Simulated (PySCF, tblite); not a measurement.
# CH11FSi4: geometry, infrared bands and NMR shifts

Aim: predict the infrared bands and NMR shifts of CH11FSi4 (`FC[SiH2][SiH2][SiH2][SiH3]`).

Computed with tblite 0.8.0 and PySCF 2.14.0, with density-fitted response routines of our own, on a single molecule in the gas phase. Atoms are numbered from 0 throughout.

## Step 1: Starting geometry

17 atoms, charge 0, multiplicity 1; geometry from: force field or distance geometry start.

Bonds of the start (Å): F0–C1 1.35, C1–Si2 1.84, Si2–Si3 2.30, Si3–Si4 2.27, Si4–Si5 2.30, C1–H6 1.09, C1–H7 1.11, Si2–H8 1.49, Si2–H9 1.50, Si3–H10 1.49, Si3–H11 1.50, Si4–H12 1.50, Si4–H13 1.50, Si5–H14 1.49, Si5–H15 1.48, Si5–H16 1.48.

## Step 2: Relaxing the molecule with GFN2-xTB

Job settings and geometry (Å):

```
{"job": {"kind": "relax", "xc": "GFN2-xTB", "basis": "xTB"}, "charge": 0, "multiplicity": 1}
F      1.623300    -0.139900    -1.621700
C      2.251600    -0.888000    -0.695900
Si     1.047200    -1.482000     0.560900
Si     0.072800     0.343500     1.573200
Si    -0.867800     1.710000     0.017900
Si    -2.338800     0.461300    -1.234900
H      2.736200    -1.720600    -1.214600
H      3.048700    -0.268800    -0.240200
H      1.716400    -2.329000     1.582300
H     -0.025000    -2.317500    -0.065300
H      1.106100     1.076100     2.354500
H     -0.966500    -0.122600     2.552500
H     -1.588200     2.830200     0.701300
H      0.194400     2.327200    -0.842500
H     -3.013200     1.308600    -2.256100
H     -1.631400    -0.652000    -1.903500
H     -3.372800    -0.124700    -0.345200
```

On the command line:

```console
OMP_NUM_THREADS=1 python probes_run.py task.json out
```

One launch serves the whole session: the jobs run in the order shown.

Log:

```text
step      E/eV     max force
  0    -526.30101    2.587
  1    -526.43619    1.019
  2    -526.47815    0.377
  3    -526.49595    0.318
  4    -526.51011    0.272
  5    -526.52369    0.323
  6    -526.53356    0.273
  7    -526.54328    0.260
  8    -526.55420    0.340
  9    -526.56544    0.298
 10    -526.57235    0.169
 11    -526.57452    0.073
 12    -526.57520    0.058
 13    -526.57581    0.068
 14    -526.57666    0.104
 15    -526.57768    0.117
 16    -526.57861    0.081
 17    -526.57926    0.059
 18    -526.57977    0.055
 19    -526.58034    0.082
 20    -526.58095    0.083
 21    -526.58150    0.055
 22    -526.58196    0.055
 23    -526.58240    0.050
 24    -526.58290    0.058
 25    -526.58342    0.061
 26    -526.58393    0.045
 27    -526.58444    0.054
 28    -526.58504    0.073
 29    -526.58577    0.077
 30    -526.58658    0.071
 31    -526.58741    0.089
 32    -526.58834    0.085
 33    -526.58949    0.114
 34    -526.59072    0.115
 35    -526.59165    0.068
 36    -526.59215    0.054
 37    -526.59250    0.059
 38    -526.59296    0.068
 39    -526.59355    0.077
 40    -526.59412    0.055
 41    -526.59453    0.055
 42    -526.59481    0.042
 43    -526.59506    0.042
 44    -526.59530    0.037
 45    -526.59551    0.029
 46    -526.59567    0.030
 47    -526.59584    0.038
 48    -526.59606    0.042
 49    -526.59630    0.037
 50    -526.59650    0.032
 51    -526.59664    0.024
 52    -526.59674    0.021
 53    -526.59683    0.024
 54    -526.59692    0.023
 55    -526.59702    0.032
 56    -526.59717    0.045
 57    -526.59737    0.047
 58    -526.59756    0.032
 59    -526.59767    0.018
 60    -526.59773    0.016
 61    -526.59780    0.026
 62    -526.59792    0.037
 63    -526.59811    0.048
 64    -526.59835    0.043
 65    -526.59851    0.025
 66    -526.59860    0.027
 67    -526.59867    0.027
 68    -526.59879    0.042
 69    -526.59900    0.053
 70    -526.59927    0.044
 71    -526.59947    0.026
 72    -526.59958    0.023
 73    -526.59964    0.022
 74    -526.59974    0.031
 75    -526.59991    0.033
 76    -526.60011    0.024
 77    -526.60026    0.018
 78    -526.60033    0.018
 79    -526.60037    0.018
 80    -526.60041    0.017
 81    -526.60050    0.016
 82    -526.60062    0.021
 83    -526.60077    0.026
 84    -526.60091    0.029
 85    -526.60103    0.030
 86    -526.60115    0.026
 87    -526.60127    0.023
 88    -526.60139    0.021
 89    -526.60151    0.026
 90    -526.60161    0.034
 91    -526.60173    0.034
 92    -526.60189    0.027
 93    -526.60210    0.029
 94    -526.60226    0.026
 95    -526.60234    0.020
 96    -526.60241    0.021
 97    -526.60249    0.022
 98    -526.60264    0.031
 99    -526.60286    0.042
100    -526.60307    0.035
101    -526.60319    0.026
102    -526.60325    0.025
103    -526.60330    0.022
104    -526.60337    0.022
105    -526.60359    0.026
106    -526.60374    0.024
107    -526.60384    0.016
108    -526.60386    0.010
109    -526.60388    0.010
110    -526.60390    0.010
```

Along the way: (not every step is listed)

```
step  energy from step 0 (eV)  largest force (eV/Å)
   0                   0.0000                2.5872
   1                  -0.1352                1.0189
   2                  -0.1771                0.3767
   3                  -0.1949                0.3181
   4                  -0.2091                0.2724
   5                  -0.2227                0.3229
   6                  -0.2325                0.2729
   7                  -0.2423                0.2602
   8                  -0.2532                0.3401
  17                  -0.2782                0.0594
  26                  -0.2829                0.0453
  35                  -0.2906                0.0677
  44                  -0.2943                0.0367
  53                  -0.2958                0.0241
  62                  -0.2969                0.0370
  71                  -0.2985                0.0265
  80                  -0.2994                0.0175
  89                  -0.3005                0.0262
  98                  -0.3016                0.0310
 105                  -0.3026                0.0261
 106                  -0.3027                0.0244
 107                  -0.3028                0.0157
 108                  -0.3029                0.0102
 109                  -0.3029                0.0103
 110                  -0.3029                0.0103
```

Distances of close pairs at the start and the end, largest changes first:

```
   bond  before (Å)  after (Å)  change (Å)
 C1–Si2       1.839      1.922      +0.083
Si3–Si4       2.274      2.333      +0.059
  F0–C1       1.346      1.388      +0.042
Si4–H13       1.500      1.470      -0.030
Si3–H11       1.502      1.474      -0.028
 Si2–H9       1.497      1.469      -0.028
Si5–H14       1.488      1.465      -0.024
Si4–H12       1.497      1.476      -0.020
```

The next job starts from the end point, and lists it.

## Step 3: Infrared spectrum with GFN2-xTB

Job settings and geometry (Å):

```
{"job": {"kind": "ir", "xc": "GFN2-xTB", "basis": "xTB"}, "charge": 0, "multiplicity": 1}
F      1.318363    -0.186796    -1.532917
C      2.119217    -1.000044    -0.743351
Si     1.145592    -1.532922     0.826179
Si     0.112589     0.370372     1.652527
Si    -0.941829     1.712976     0.062598
Si    -2.290383     0.568262    -1.429708
H      2.422489    -1.836364    -1.375460
H      3.007584    -0.409558    -0.506631
H      2.163984    -2.227384     1.626666
H      0.221027    -2.580681     0.374331
H      1.107910     1.113829     2.447418
H     -0.850731    -0.082514     2.672017
H     -1.731958     2.734231     0.778672
H      0.078314     2.512893    -0.629896
H     -2.947878     1.433779    -2.411912
H     -1.570575    -0.459444    -2.178415
H     -3.370715    -0.118604    -0.709238
```

Log:

```text
mode    cm-1     km/mol
  1     -38.6      0.02
  2      17.9      0.89
  3      46.5      0.82
  4      63.6      0.46
  5      71.3      3.31
  6     106.0      1.16
  7     139.9      2.55
  8     263.2     15.15
  9     316.3     30.76
 10     351.0     17.41
 11     369.2      3.00
 12     383.9     19.10
 13     428.5     30.22
 14     451.9      8.80
 15     453.8     16.49
 16     502.1      1.20
 17     536.5     19.26
 18     556.4     36.67
 19     576.6      3.91
 20     578.6    960.97
 21     641.7    260.05
 22     649.2     30.51
 23     710.1     86.33
 24     760.7    115.56
 25     785.0    501.99
 26     808.4    272.98
 27     816.8    201.50
 28     822.1    112.80
 29     831.6    252.31
 30     848.7     80.66
 31    1010.5     42.89
 32    1205.7     18.70
 33    1275.4      3.96
 34    1457.6      1.56
 35    2123.4    276.22
 36    2134.8    216.14
 37    2144.4    170.11
 38    2181.7     95.02
 39    2196.1    470.34
 40    2205.7    478.09
 41    2213.2    344.51
 42    2235.8    309.63
 43    2273.6    259.46
 44    2956.4     34.20
 45    2971.0     27.37
```

The strongest bands and the atoms that carry them (share of the mass-weighted mode):

```
cm⁻¹  km/mol                         atoms
 579   961.0  H12 33 %, H11 16 %, H10 15 %
 785   502.0  H15 27 %, H14 25 %, H16 24 %
 808   273.0              H8 40 %, H9 34 %
2123   276.2                      H12 92 %
2196   470.3              H8 73 %, H9 20 %
2206   478.1            H16 74 %, H13 13 %
2213   344.5              H9 72 %, H8 18 %
2236   309.6                      H14 96 %
```

## Step 4: Nuclear shieldings: PBE0/pcSseg-1

Settings changed since step 3:

```diff
@@ -1,2 +1,2 @@
-{"job": {"kind": "ir", "xc": "GFN2-xTB", "basis": "xTB"}, "charge": 0, "multiplicity": 1}
+{"job": {"kind": "nmr", "xc": "PBE0", "basis": "pcSseg-1"}, "charge": 0, "multiplicity": 1}
 F      1.318363    -0.186796    -1.532917
```

Method: GIAO PBE0/pcSseg-1 NMR shielding, non-relativistic, gas phase.

Log:

```text
coarse grid: 15488 points
cycle   1  E = -1301.7478902947  dE = -2.922e-02  |g| = 4.255e-01  |ddm| = 3.529e+00
cycle   2  E = -1301.7297614509  dE =  1.813e-02  |g| = 5.796e-01  |ddm| = 7.670e-01
cycle   3  E = -1301.7788235622  dE = -4.906e-02  |g| = 4.838e-02  |ddm| = 4.575e-01
cycle   4  E = -1301.7791718212  dE = -3.483e-04  |g| = 1.721e-02  |ddm| = 4.623e-02
cycle   5  E = -1301.7792460688  dE = -7.425e-05  |g| = 4.747e-03  |ddm| = 2.109e-02
cycle   6  E = -1301.7792516819  dE = -5.613e-06  |g| = 7.130e-04  |ddm| = 5.517e-03
final grid: 129608 points
cycle   7  E = -1301.8173136919  dE = -1.966e-05  |g| = 5.923e-03  |ddm| = 1.862e-02
cycle   8  E = -1301.8173089901  dE =  4.702e-06  |g| = 7.655e-03  |ddm| = 9.736e-03
cycle   9  E = -1301.8173210917  dE = -1.210e-05  |g| = 7.505e-04  |ddm| = 5.194e-03
cycle  10  E = -1301.8173211641  dE = -7.233e-08  |g| = 2.231e-04  |ddm| = 7.381e-04
cycle  11  E = -1301.8173211732  dE = -9.178e-09  |g| = 3.230e-05  |ddm| = 2.348e-04
cycle  12  E = -1301.8173211735  dE = -2.406e-10  |g| = 7.838e-06  |ddm| = 5.461e-05
converged SCF energy = -1301.8173211735

GIAO shielding tensors (ppm)
atom      isotropic    diamagn.    paramagn.     s11        s22        s33       span
  0 F      463.022     478.646     -15.623    409.341    473.451    506.275     96.934
  1 C      108.151     245.664    -137.513     53.909     84.288    186.258    132.349
  2 Si     422.999     880.381    -457.383    386.894    417.851    464.250     77.356
  3 Si     480.078     881.235    -401.157    470.085    478.562    491.587     21.502
  4 Si     471.233     880.999    -409.767    458.065    474.806    480.826     22.761
  5 Si     463.536     880.376    -416.840    448.999    462.885    478.724     29.724
  6 H       26.417      28.132      -1.715     21.654     26.003     31.593      9.940
  7 H       26.861      29.204      -2.343     22.036     26.258     32.290     10.254
  8 H       27.801      28.806      -1.005     24.454     25.091     33.859      9.405
  9 H       27.605      29.894      -2.288     24.938     25.126     32.752      7.814
 10 H       28.098      29.426      -1.328     24.156     25.471     34.668     10.513
 11 H       28.316      29.583      -1.267     24.689     25.703     34.558      9.869
 12 H       28.113      29.132      -1.019     24.042     25.649     34.649     10.606
 13 H       28.240      30.055      -1.815     24.924     26.075     33.722      8.798
 14 H       28.176      28.700      -0.524     24.622     25.328     34.578      9.956
 15 H       28.241      30.097      -1.856     23.933     27.989     32.801      8.868
 16 H       28.252      29.365      -1.112     24.841     26.211     33.705      8.864
```

Run time: 30 s. Hardware: 1 thread of Arm Neoverse V1, shared host; peak memory 0.89 GiB.

The references, computed at this level on geometries of the same kind, shield at (ppm): ¹H TMS 31.72, ¹³C TMS 186.9, ²⁹Si TMS 349.2, ¹⁹F CFCl3 170.9. Their shielding less the atom's gives the shift. The references are single molecules in the gas phase, so shifts against H2O, NH3, PH3, H3PO4 or CFCl3 are not on the usual liquid scales and can be off by tens of ppm. Atoms listed in one row are averaged.

```
        atoms                                environment  σ (ppm)  δ (ppm)  δ scaled to CDCl3
           C1                 sp3 CH2 bonded to F and Si    108.2     78.8               75.0
       H6, H7  hydrogen on an sp3 CH2 bonded to F and Si    26.64     5.08               4.89
       H8, H9      hydrogen on a silicon bonded to C, Si    27.70     4.01                  –
     H12, H13       hydrogen on a silicon bonded to 2 Si    28.18     3.54                  –
     H10, H11       hydrogen on a silicon bonded to 2 Si    28.21     3.51                  –
H14, H15, H16         hydrogen on a silicon bonded to Si    28.22     3.49                  –
           F0                  fluorine on an sp3 carbon    463.0   -292.1                  –
          Si2               silicon bonded to C, Si, 2 H    423.0    -73.8                  –
          Si5                  silicon bonded to Si, 3 H    463.5   -114.4                  –
          Si4                silicon bonded to 2 Si, 2 H    471.2   -122.1                  –
          Si3                silicon bonded to 2 Si, 2 H    480.1   -130.9                  –
```

The scaled column applies a straight-line fit of computed shieldings to shifts measured in CDCl3, and one for carbons that bear F (root-mean-square error 0.16 ppm for H, 1.9 ppm for C).

The run also stored atomic charges by several schemes (e):

```
atoms  Mulliken    IAO  Hirshfeld  ESP fit
   F0     -0.35  -0.33      -0.11    -0.22
   C1     -0.13  -0.22      -0.07    -0.08
  Si2      0.32   0.45       0.24     0.29
  Si3      0.00   0.14       0.15     0.11
  Si4      0.01   0.17       0.15     0.16
  Si5      0.22   0.30       0.21     0.18
```

Mayer bond orders: F0–C1 0.83, C1–Si2 0.89, Si2–Si3 0.90, Si3–Si4 0.88, Si4–Si5 0.90.

## Step 5: Summary of results

| quantity | value |
| --- | --- |
| strongest single infrared mode (GFN2-xTB) | 579 cm⁻¹, 961 km/mol |
| zero-point energy (GFN2-xTB) | 63.6 kcal/mol |
| ¹³C shifts against TMS (PBE0/pcSseg-1) | 78.8 ppm |
| ¹H shifts against TMS (PBE0/pcSseg-1, means over atoms taken as alike) | 5.08, 4.01, 3.54, 3.51, 3.49 ppm |
| ¹⁹F shifts against CFCl3 (PBE0/pcSseg-1) | -292.1 ppm |
| ²⁹Si shifts against TMS (PBE0/pcSseg-1) | -73.8, -114.4, -122.1, -130.9 ppm |

What this shows: The optimisation took 110 steps and gained 0.303 eV; among the close pairs (by a distance rule), C1–Si2 changed most, from 1.839 to 1.922 Å. The lowest mode is imaginary (39i cm⁻¹), so the xTB geometry is not a minimum. Unscaled tight-binding wavenumbers are off by several per cent, some by more. Its intensities can rank the bands wrongly. H6, H7 (mean) (hydrogen on an sp3 CH2 bonded to F and Si) lies farthest downfield among hydrogen, at 5.08 ppm; its carbon carries F, an electronegative neighbour. At PBE0/pcSseg-1: The widest tensor belongs to C1: span 132 ppm, with a paramagnetic part of -138 ppm.
